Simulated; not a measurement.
# Ta3Sb4: a trial structure relaxed, part 2 of 2

The task: take a trial cell of Ta3Sb4 to zero force and stress.

DFT PBE, scalar-relativistic, plane waves, PAW. The steps go on from the part before.

**4. Final relaxation**

The end of the coarse run is made exact in the group found at a tolerance of 0.06 Å and reduced to its primitive cell.

The input, input.yaml:

```yaml
crystal:
  lattice:
    - [5.9594366806, 0.0, 0.0]
    - [0.0, 5.9594366806, 0.0]
    - [0.0, 0.0, 5.9594366806]
  atoms:
    - { symbol: Ta, position: [0.0, 0.0, 0.5] }
    - { symbol: Ta, position: [0.0, 0.5, 0.0] }
    - { symbol: Ta, position: [0.5, 0.0, 0.0] }
    - { symbol: Sb, position: [0.2831963454, 0.2831963454, 0.2831963454] }
    - { symbol: Sb, position: [0.2831963454, 0.7168036546, 0.7168036546] }
    - { symbol: Sb, position: [0.7168036546, 0.2831963454, 0.7168036546] }
    - { symbol: Sb, position: [0.7168036546, 0.7168036546, 0.2831963454] }
basis:
  ecutwfc: 420
kpoints:
  mp_grid: { grid: [6, 6, 6] }
hamiltonian:
  xc: pbe
scf:
  occupations: { method: gaussian, width: 0.1 }
output:
  forces: true
  stress: true
  eigenvalues: true
  write_density: true
  write_potential: true
  elf: true
  volumetric_format: npy
relax:
  adjacent_minimum: "off"
  f_tol: 0.01
  max_steps: 80
  cell: { stress_tol: 0.05 }
```

The run is started by

```console
dft run input.yaml --threads 1 --pin off --max-ram 2048MiB --backend cpu --events-out ev --progress --plain --runs-dir out
```

What it wrote:

```text
Warning: RAYON_NUM_THREADS=1 ignored (pool sized by the plan → 1); use --threads N
Engine: dft, aarch64-unknown-linux-gnu
Pseudopotentials: kind: paw
Pseudopotential: Ta, paw, valence charge 13, recommended cutoff 420 eV (normal), Ta.paw
Pseudopotential: Sb, paw, valence charge 15, recommended cutoff 420 eV (normal), Sb.paw
Functional definition: PBE
  parameter kappa = 0.804
  parameter beta = 0.06672455060314922
  exchange = pbe_x(kappa = kappa, mu = beta*pi^2/3)
  correlation = pbe_c(beta = beta)
Crystal: 7 atoms, lattice volume = 211.649 Å³
Basis set: ecut = 420 eV, 4139 PW (Γ), exchange–correlation on 80×80×80 points (8 copies of the dense FFT grid, shifted against one another)
Bands: 60, of which v1, the nominal top of the filled ones, is band 50 counted from 1 (49 counted from 0)
Symmetry: 24 space group operations
Space group: P-43m (ITA 215), of the structure as read, at distance tolerance 6.0e-5 Å
k-points: 20 of 216 (time reversal used)
Non-local potential: Ta, projectors of the file, l = 0: 3, l = 1: 2, l = 2: 2, l = 3: 1
Non-local potential: Sb, projectors of the file, l = 0: 2, l = 1: 2, l = 2: 2, l = 3: 2
PAW form: soft (Blöchl's): semilocal exchange-correlation on the pseudo side does not see the compensation charge
PAW one-centre angular grid: Ta, 590 points (default); XC on 64 Gauss nodes
PAW one-centre angular grid: Sb, 590 points (default); XC on 64 Gauss nodes
Initial density: superposition of atomic densities (neutral atoms: chi_scale 0, normalization atom), corrected by the library's trained network
Initial wavefunctions: pseudopotential atomic-orbital guess
Functional: x = pbe(κ = 0.804, μ = 0.2195149727645171), c = pbe(β = 0.06672455060314922)
SCF iter   1: F=—  HF=-55728.325654 eV  |F-HF|=—  |Δ(HF+E_count)|=         —  Δρ=4.09e-3  dr2=5.15e-2  ethr=1.77e-3  ⟨swp⟩=6.2  Hψ=5059  notcnv=0
preconditioner: auto → Kerker (q_TF=auto, 2.404 Å⁻¹)  [metal: Δε(μ)=0.009 eV  Ē_g=5.098 eV  σ=0.100 eV  W_gap=0.05  n_scr=56 (ndim 8)  ℏωp=15.1 eV  f_vac=0.002  D(μ)=11.80/eV (n_scr^D=122)]
SCF iter   2: F=—  HF=-55728.319657 eV  |F-HF|=—  |Δ(HF+E_count)|=   6.00e-3  Δρ=2.37e-3  dr2=2.11e-2  ethr=5.20e-5  ⟨swp⟩=1.0  Hψ=1380  notcnv=0
SCF iter   3: F=—  HF=-55728.315901 eV  |F-HF|=—  |Δ(HF+E_count)|=   3.76e-3  Δρ=3.93e-4  dr2=9.77e-4  ethr=2.13e-5  ⟨swp⟩=2.0  Hψ=1415  notcnv=0
SCF iter   4: F=—  HF=-55728.315783 eV  |F-HF|=—  |Δ(HF+E_count)|=   1.18e-4  Δρ=1.71e-4  dr2=1.43e-4  ethr=9.87e-7  ⟨swp⟩=2.0  Hψ=1477  notcnv=0
SCF iter   5: F=—  HF=-55728.315779 eV  |F-HF|=—  |Δ(HF+E_count)|=   3.83e-6  Δρ=6.51e-5  dr2=1.75e-5  ethr=1.44e-7  ⟨swp⟩=2.0  Hψ=1890  notcnv=0
SCF iter   6: F=—  HF=-55728.315813 eV  |F-HF|=—  |Δ(HF+E_count)|=   3.42e-5  Δρ=2.11e-5  dr2=1.62e-6  ethr=1.77e-8  ⟨swp⟩=2.5  Hψ=1957  notcnv=0
SCF iter   7: F=—  HF=-55728.315814 eV  |F-HF|=—  |Δ(HF+E_count)|=   9.42e-7  Δρ=8.04e-6  dr2=2.84e-7  ethr=1.64e-9  ⟨swp⟩=2.0  Hψ=1486  notcnv=0
SCF iter   8: F=-55728.315814 eV  HF=-55728.315814 eV  |F-HF|=6.62e-9  |Δ(HF+E_count)|=   1.09e-7  Δρ=3.24e-6  dr2=3.81e-8  ethr=1.01e-10  ⟨swp⟩=15.3  Hψ=7937  notcnv=0
SCF 1 converged in 8 iterations: F = -55728.315814 eV  dr2 = 3.81e-8
relax step   1: F+E_penalty+E_count = -55728.31581388 eV  Δ(F+E_penalty+E_count) = +0.000e0 eV  max|allowed force component| = 6.472e-3 eV/Å  Δτ_max = 0.0000 Å  P = -0.076 GPa  Ω = 211.649 Å³  (8 SCF iters, dr2 threshold 1.00e-7 eV, accepted)
Crystal: 7 atoms, lattice volume = 209.884 Å³
Basis set: ecut = 420 eV, 4067 PW (Γ), exchange–correlation on 80×80×80 points (8 copies of the dense FFT grid, shifted against one another)
Initial density: handed on by an earlier stage of this run
Initial wavefunctions: those handed on with the density
iter 1 solved again at ethr=1.46e-6 eV; its pass at ethr=3.10e-3 eV (dr2=1.45e-3 eV) is discarded
SCF iter   1: F=—  HF=-55728.316527 eV  |F-HF|=—  |Δ(HF+E_count)|=         —  Δρ=7.22e-4  dr2=1.85e-3  ethr=1.46e-6  ⟨swp⟩=3.0  Hψ=5370  notcnv=0
preconditioner: auto → Kerker (q_TF=auto, 2.407 Å⁻¹)  [metal: Δε(μ)=0.019 eV  Ē_g=5.106 eV  σ=0.100 eV  W_gap=0.11  n_scr=56 (ndim 8)  ℏωp=15.2 eV  f_vac=0.000  D(μ)=11.51/eV (n_scr^D=92)]
SCF iter   2: F=—  HF=-55728.316304 eV  |F-HF|=—  |Δ(HF+E_count)|=   2.23e-4  Δρ=4.26e-4  dr2=6.10e-4  ethr=1.46e-6  ⟨swp⟩=1.0  Hψ=1200  notcnv=0
SCF iter   3: F=—  HF=-55728.316207 eV  |F-HF|=—  |Δ(HF+E_count)|=   9.69e-5  Δρ=6.93e-5  dr2=1.63e-5  ethr=6.16e-7  ⟨swp⟩=2.0  Hψ=1469  notcnv=0
SCF iter   4: F=—  HF=-55728.316272 eV  |F-HF|=—  |Δ(HF+E_count)|=   6.49e-5  Δρ=2.44e-5  dr2=2.01e-6  ethr=1.65e-8  ⟨swp⟩=2.0  Hψ=1553  notcnv=0
SCF iter   5: F=—  HF=-55728.316268 eV  |F-HF|=—  |Δ(HF+E_count)|=   3.83e-6  Δρ=7.39e-6  dr2=3.61e-7  ethr=2.03e-9  ⟨swp⟩=2.1  Hψ=1834  notcnv=0
SCF iter   6: F=—  HF=-55728.316268 eV  |F-HF|=—  |Δ(HF+E_count)|=   1.17e-8  Δρ=2.23e-6  dr2=2.27e-8  ethr=3.64e-10  ⟨swp⟩=2.0  Hψ=1476  notcnv=0
SCF iter   7: F=-55728.316268 eV  HF=-55728.316268 eV  |F-HF|=5.24e-10  |Δ(HF+E_count)|=   1.18e-9  Δρ=7.16e-7  dr2=3.19e-9  ethr=1.46e-11  ⟨swp⟩=8.3  Hψ=6594  notcnv=0
SCF 2 converged in 7 iterations: F = -55728.316268 eV  dr2 = 3.19e-9
relax step   2: F+E_penalty+E_count = -55728.31626802 eV  Δ(F+E_penalty+E_count) = -4.541e-4 eV  max|allowed force component| = 9.004e-3 eV/Å  Δτ_max = 0.0169 Å  P = +0.037 GPa  Ω = 209.884 Å³  energy of the carried Pulay correction = +3.649e-4 eV  (7 SCF iters, dr2 threshold 1.45e-8 eV, accepted)
Initial wavefunctions: pseudopotential atomic-orbital guess (no wavefunctions were taken with the density)
iter 1 solved again at ethr=2.27e-8 eV; its pass at ethr=3.10e-3 eV (dr2=2.25e-5 eV) is discarded
SCF iter   1: F=—  HF=-55728.315822 eV  |F-HF|=—  |Δ(HF+E_count)|=         —  Δρ=1.03e-5  dr2=3.03e-8  ethr=2.27e-8  ⟨swp⟩=4.0  Hψ=8836  notcnv=0
preconditioner: auto → Kerker (q_TF=auto, 2.407 Å⁻¹)  [metal: Δε(μ)=0.019 eV  Ē_g=5.107 eV  σ=0.100 eV  W_gap=0.11  n_scr=56 (ndim 8)  ℏωp=15.2 eV  f_vac=0.000  D(μ)=11.52/eV (n_scr^D=92)]
SCF iter   2: F=—  HF=-55728.315888 eV  |F-HF|=—  |Δ(HF+E_count)|=   6.54e-5  Δρ=5.43e-6  dr2=9.30e-9  ethr=3.06e-11  ⟨swp⟩=2.4  Hψ=2216  notcnv=0
SCF iter   3: F=—  HF=-55728.315888 eV  |F-HF|=—  |Δ(HF+E_count)|=   1.65e-8  Δρ=4.29e-7  dr2=6.60e-10  ethr=9.39e-12  ⟨swp⟩=2.0  Hψ=2132  notcnv=0
SCF iter   4: F=—  HF=-55728.315888 eV  |F-HF|=—  |Δ(HF+E_count)|=  8.00e-11  Δρ=2.12e-7  dr2=2.67e-10  ethr=1.00e-12  ⟨swp⟩=1.0  Hψ=1200  notcnv=0
iter 5 did not close the SCF: its close was put off for the readings that it lacked (scf_convergence_deferred on its scf_iter line)
SCF iter   5: F=-55728.315888 eV  HF=-55728.315888 eV  |F-HF|=2.91e-11  |Δ(HF+E_count)|=  2.18e-11  Δρ=9.62e-8  dr2=2.92e-11  ethr=1.00e-12  ⟨swp⟩=1.4  Hψ=1208  notcnv=0
SCF iter   6: F=-55728.315888 eV  HF=-55728.315888 eV  |F-HF|=1.46e-11  |Δ(HF+E_count)|=  2.91e-11  Δρ=5.38e-8  dr2=3.05e-12  ethr=1.00e-12  ⟨swp⟩=5.2  Hψ=5133  notcnv=0
SCF 3 converged in 6 iterations: F = -55728.315888 eV  dr2 = 3.05e-12
relax step   3: F+E_penalty+E_count = -55728.31588776 eV  Δ(F+E_penalty+E_count) = +3.803e-4 eV  max|allowed force component| = 8.993e-3 eV/Å  Δτ_max = 0.0000 Å  P = +0.037 GPa  Ω = 209.884 Å³  stress off target by 3.70e-2 GPa  SCF on the basis re-selected at this cell (its energy is not comparable with the rows above)  (6 SCF iters)
basis re-selected at this cell: Δ(F+E_penalty+E_count) = +3.803e-4 eV, ΔP = -0.000 GPa vs the last step (what re-selecting the basis moved, of the pressure what is left beyond the Pulay correction that the steps carried, after the strain that the cell walked since its last selection, with what the two solves' SCF thresholds leave and, on support functions, any second-order correction that the steps lacked; it is no measure of the basis error at this ecutwfc). This SCF's stress stands 3.70e-2 GPa from its target on what of the cell is left free (relax.cell.stress_tol is 5.00e-2 GPa) and its largest allowed force component is 8.99e-3 eV/Å (relax.f_tol is 1.00e-2 eV/Å): within both
SCF converged after 6 iterations
Free energy (F): -55728.315888 eV
Harris-Foulkes:  -55728.315888 eV  (|F-HF|=1.46e-11)
Internal energy: -55728.258307 eV  (E = F + TS)
E sigma→0 (E₀):  -55728.287097 eV
Entropy (-TS):   -0.057581 eV (-8.226 meV/atom)
Fermi energy:    9.818275 eV
--- Per-component energies (eV) ---
  E_band       = -1339.446311
  E_kinetic    = 1918.506045
  E_local      = -9574.375184  (includes V_loc(G=0)·N_el)
  E_nonlocal   = 1497.139721
  E_hartree    = 4065.485443
  E_xc         = -1201.230877
  E_vxc        = -986.808084  (∫ρ·V_xc dr)
  E_paw        = -43495.783889  (= ΣΔE_a)
  E_vpaw       = -2324.880151  (= ΣTr[D̂ρ^β])
  E_aug_tail   = 0.000468  (compensation charges beyond the density's cutoff)
  E_ewald      = -8938.000034
  E_smearing   = -0.057581  (= −TS)
  E_closure    = 0.000000  (closes the sum)
  Σ components = -55728.315888   (vs F -55728.315888, Δ=0.00e0)
--- Forces (eV/Å), atoms counted from 1 ---
  atom   1  Ta     0.00000000     0.00000000     0.00000000
  atom   2  Ta     0.00000000    -0.00000000     0.00000000
  atom   3  Ta    -0.00000000     0.00000000     0.00000000
  atom   4  Sb    -0.00899346    -0.00899346    -0.00899346
  atom   5  Sb    -0.00899346     0.00899346     0.00899346
  atom   6  Sb     0.00899346    -0.00899346     0.00899346
  atom   7  Sb     0.00899346     0.00899346    -0.00899346
  max |Σ_I F_I| component: 6.77e-17 eV/Å
--- Stress (GPa, compression-positive) ---
        0.037025       0.000000      -0.000000
        0.000000       0.037025       0.000000
       -0.000000       0.000000       0.037025
  P = ⅓ Tr σ = 0.0370 GPa (0.370 kbar)
--- Band table (eV; the first three rows and the last of 20) ---
  k-point 0: bands = ["-58.8029", "-58.8024", "-58.8024", "-25.3394", "-25.3394", "-25.3394", "-25.2817", "-25.2817", "-25.2817", "-25.2810", "-25.2810", "-25.2810", "-18.5875", "-18.5875", "-18.5858", "-18.5748", "-18.5748", "-18.5748", "-18.5654", "-18.5654", "-18.5654", "-18.5562", "-18.5562", "-18.5562", "-18.5194", "-18.5194", "-18.5160", "-18.5160", "-18.5160", "-18.5104", "-18.5104", "-18.5104", "-0.8263", "1.2334", "1.2334", "1.2334", "5.2583", "5.2583", "5.6417", "7.6386", "7.6386", "7.6386", "8.2857", "8.2857", "8.2857", "8.7173", "8.7173", "8.7173", "9.6553", "10.0700", "10.0700", "10.1726", "10.1726", "10.1726", "10.7838", "10.8688", "10.8688", "11.3195", "11.3195", "11.3195"]
  k-point 1: bands = ["-58.8028", "-58.8024", "-58.8024", "-25.3393", "-25.3393", "-25.3392", "-25.2819", "-25.2819", "-25.2819", "-25.2810", "-25.2809", "-25.2809", "-18.5870", "-18.5854", "-18.5851", "-18.5757", "-18.5757", "-18.5753", "-18.5660", "-18.5646", "-18.5646", "-18.5581", "-18.5562", "-18.5562", "-18.5212", "-18.5189", "-18.5157", "-18.5157", "-18.5145", "-18.5111", "-18.5106", "-18.5106", "-0.7287", "1.0371", "1.2315", "1.2315", "5.4012", "5.4086", "5.7697", "7.4522", "7.6191", "7.6191", "8.1287", "8.2450", "8.2952", "8.2952", "8.7122", "8.7122", "9.4207", "10.0373", "10.0570", "10.0570", "10.1869", "10.2008", "10.7038", "10.8617", "11.4956", "11.5341", "11.5896", "11.5896"]
  k-point 2: bands = ["-58.8028", "-58.8025", "-58.8024", "-25.3391", "-25.3391", "-25.3389", "-25.2823", "-25.2822", "-25.2822", "-25.2810", "-25.2808", "-25.2808", "-18.5862", "-18.5828", "-18.5798", "-18.5772", "-18.5772", "-18.5768", "-18.5671", "-18.5635", "-18.5633", "-18.5633", "-18.5563", "-18.5563", "-18.5234", "-18.5175", "-18.5151", "-18.5151", "-18.5130", "-18.5127", "-18.5109", "-18.5109", "-0.4516", "0.5816", "1.2278", "1.2278", "5.7871", "5.8206", "6.1057", "6.9669", "7.3584", "7.5789", "7.5789", "7.6350", "8.3217", "8.3217", "8.6997", "8.6997", "9.2516", "9.8833", "9.8833", "9.9513", "10.3613", "10.5913", "10.7553", "10.8769", "11.6712", "12.2114", "12.2114", "12.2676"]
  k-point 19: bands = ["-58.8026", "-58.8026", "-58.8026", "-25.3491", "-25.3336", "-25.3336", "-25.2866", "-25.2866", "-25.2866", "-25.2768", "-25.2768", "-25.2768", "-18.5820", "-18.5789", "-18.5789", "-18.5789", "-18.5766", "-18.5766", "-18.5674", "-18.5674", "-18.5674", "-18.5591", "-18.5591", "-18.5591", "-18.5191", "-18.5191", "-18.5191", "-18.5140", "-18.5140", "-18.5106", "-18.5106", "-18.5106", "0.3897", "0.7346", "0.7346", "0.7346", "5.3586", "5.3586", "5.3586", "6.2110", "7.7345", "7.7345", "7.9262", "7.9262", "7.9262", "8.5671", "8.5671", "8.5671", "10.0231", "10.5910", "10.5910", "10.5910", "10.7670", "10.7670", "10.7670", "12.2100", "12.2100", "12.2100", "12.8544", "12.8544"]
--- Relaxed structure (2 steps of the walk, 2 accepted, 1 SCFs on fresh bases) ---
  F+E_penalty+E_count = -55728.31588776 eV   max|allowed force component| = 8.993e-3 eV/Å   (the final SCF, on the basis selected at the relaxed cell)
  cell:  # Å, volume = 209.8839 Å³
    - [5.942826694571153, -1.2438297557500897e-34, 6.419766481290786e-34]
    - [4.012354050806741e-36, 5.942826694571153, 1.2197556314452491e-33]
    - [5.7777898331617076e-34, 1.2197556314452491e-33, 5.942826694571153]
  atoms:
    - { symbol: Ta, position: [-1.1849682290288024e-34, -8.316814246285701e-20, 0.5] }
    - { symbol: Ta, position: [-1.6158657668574576e-34, 0.5, -4.158407123142849e-20] }
    - { symbol: Ta, position: [0.5, -8.316814246285705e-20, -4.15840712314285e-20] }
    - { symbol: Sb, position: [0.28483754334803607, 0.28483754334803607, 0.28483754334803607] }
    - { symbol: Sb, position: [0.28483754334803607, 0.7151624566519641, 0.7151624566519641] }
    - { symbol: Sb, position: [0.7151624566519641, 0.28483754334803607, 0.7151624566519641] }
    - { symbol: Sb, position: [0.7151624566519641, 0.7151624566519641, 0.28483754334803607] }
```

It took 87 s on 1 thread of Arm Neoverse V1, shared host; peak memory 0.5 GiB.

Relaxation path:

| step | energy from step 1 (eV/cell) | largest force component (eV/Å) | pressure (GPa) | volume (Å³) |
| --- | --- | --- | --- | --- |
| 1 | 0.0000 | 0.0065 | -0.08 | 211.65 |
| 2 | -0.0005 | 0.0090 | 0.04 | 209.88 |
| 3 | -0.0001 | 0.0090 | 0.04 | 209.88 |

Step 1 is the start. Step 3 repeats the geometry before it on a plane-wave basis chosen anew for that cell, so its energy need not be comparable with the rows above.

|  | before | after | change |
| --- | --- | --- | --- |
| a (Å) | 5.959 | 5.943 | -0.3 % |
| b (Å) | 5.959 | 5.943 | -0.3 % |
| c (Å) | 5.959 | 5.943 | -0.3 % |
| volume (Å³/atom) | 30.24 | 29.98 | -0.8 % |
| shortest distance (Å) | 2.714 | 2.714 | 0.0 % |
| space group (0.01 Å) | P-43m | P-43m | same |

Forces and stress were held to the start's 24 operations: a distortion of lower symmetry was not tested.

Density in a lattice plane of the grid's cell (edges 5.94 and 5.94 Å, at 0.285 of the third edge), which holds Sb.

Ten even steps from ' ' (0.03 e/Å³) to '@' (19.71 e/Å³):
```
                                                
                                                
                                                
                                ..::::..        
                              ..++##**::        
                              ::**@@##--        
                              ..--==--..        
                                                
                                                
                                                
                                                
                                                
          ..--==--..                            
          --##@@**::                            
          ::**##++..                            
          ..::::..                              
                                                
                                                
                                                
                                                
```
Columns run along the first of these edges and rows up along the second, over one cell in 24 and 20 even steps from the bottom left corner. Atoms in the plane (fractional): Sb at (0.28, 0.28), Sb at (0.72, 0.72).

ELF in the same plane.

Ten even steps from '0' (0.00) to '9' (0.62):
```
112245554333457899998642
322223332224699876679974
532222221236997654456897
753221111248986411135689
864221111248975200014579
863211111147864100003579
743211111136875310024688
532233332124776543456897
323467776432467766678985
235899988863236888999853
358987666776423467776432
579865434567742123333223
788642001357863111111234
897530000146874111111236
897541000257984211112246
798653111468984211112235
579865445679963212222223
347997667899642223332222
124689999875433345554221
112467887643234678876421
```
Columns run along the first of these edges and rows up along the second, over one cell in 24 and 20 even steps from the bottom left corner. Atoms in the plane (fractional): Sb at (0.28, 0.28), Sb at (0.72, 0.72).

Both are smooth fields of the valence electrons: close to the nuclei they are not physical.

Outside the cores ELF peaks at 0.66 beside Sb, off the lines to its neighbours, 1.4 Å from Sb.

**5. A further run, with the input changed**

The input, input.yaml:

```yaml
crystal:
  lattice:
    - [5.9428266946, 0.0, 0.0]
    - [0.0, 5.9428266946, 0.0]
    - [0.0, 0.0, 5.9428266946]
  atoms:
    - { symbol: Ta, position: [0.0, 0.0, 0.5] }
    - { symbol: Ta, position: [0.0, 0.5, 0.0] }
    - { symbol: Ta, position: [0.5, 0.0, 0.0] }
    - { symbol: Sb, position: [0.2848375433, 0.2848375433, 0.2848375433] }
    - { symbol: Sb, position: [0.2848375433, 0.7151624567, 0.7151624567] }
    - { symbol: Sb, position: [0.7151624567, 0.2848375433, 0.7151624567] }
    - { symbol: Sb, position: [0.7151624567, 0.7151624567, 0.2848375433] }
basis:
  ecutwfc: 420
kpoints:
  mp_grid: { grid: [6, 6, 6] }
hamiltonian:
  xc: pbe
scf:
  occupations: { method: gaussian, width: 0.1 }
  max_iter: 100
output:
  forces: true
  eigenvalues: true
  stress: true
total_charge: 0.5
```

The run is started by

```console
dft run input.yaml --threads 1 --pin off --max-ram 2048MiB --backend cpu --events-out ev --progress --plain --runs-dir out
```

What it wrote, cut to the lines that bear on the results:

```text
Warning: RAYON_NUM_THREADS=1 ignored (pool sized by the plan → 1); use --threads N
[...]
[... 4 set-up lines as earlier in the session ...]
[...]
Crystal: 7 atoms, lattice volume = 209.884 Å³
[...]
  atom   4  Sb    -0.00348396    -0.00348396    -0.00348396
  atom   5  Sb    -0.00348396     0.00348396     0.00348396
  atom   6  Sb     0.00348396    -0.00348396     0.00348396
  atom   7  Sb     0.00348396     0.00348396    -0.00348396
[...]
--- Stress (GPa, compression-positive) ---
        0.909259       0.000000       0.000000
        0.000000       0.909259       0.000000
        0.000000       0.000000       0.909259
  P = ⅓ Tr σ = 0.9093 GPa (9.093 kbar)
--- Band table (eV; the first three rows and the last of 20) ---
[...]
```

Run time: 24 s. Hardware: 1 thread of Arm Neoverse V1, shared host; peak memory 0.47 GiB.

**6. Can this result be trusted?**

The program finished normally. That alone doesn't make the input a sound one.

In the input, total_charge is 0.5. The net charge is not the one intended, so the run treats another number of electrons.

To undo it: delete total_charge (the default then holds).

| run | ending | energy change | pressure (GPa) | gap (eV) | force (eV/Å) | cycles | time |
| --- | --- | --- | --- | --- | --- | --- | --- |
| step 4 | converged | - | 0.0 | 0.00 | 0.02 | - | 87 s |
| altered | converged | not comparable | 0.9 | 0.00 | 0.01 | 8 | 24 s |

After a change of charge the difference of the totals has no physical meaning; the pressure goes from 0.0 to 0.9 GPa. A charged periodic cell is neutralised by a uniform background, so its energy and pressure also depend on the cell's size.

**7. Results**

This closing draws on all 2 parts. Changes of volume or cell count from the first structure of part 1.

```
                              quantity                                                                      value
symmetry at the end (tolerance 0.05 Å)                                                space group P-43m (No. 215)
                     conventional cell  a = 5.943 Å, b = 5.943 Å, c = 5.943 Å, α = 90.00°, β = 90.00°, γ = 90.00°
                                volume                                                              29.98 Å³/atom
              energy over the elements                                                              +0.92 eV/atom
                       gap on the mesh                                                               none (metal)
```

What this shows: The space group P-43m (No. 215) is kept, and the volume per atom shrinks by 27.1 % from the first guess. With a positive formation energy it can't be a ground state. No finished test with a distortion of lower symmetry is shown, so the end may be a saddle point. Spin-orbit coupling is left out for Sb, Ta.
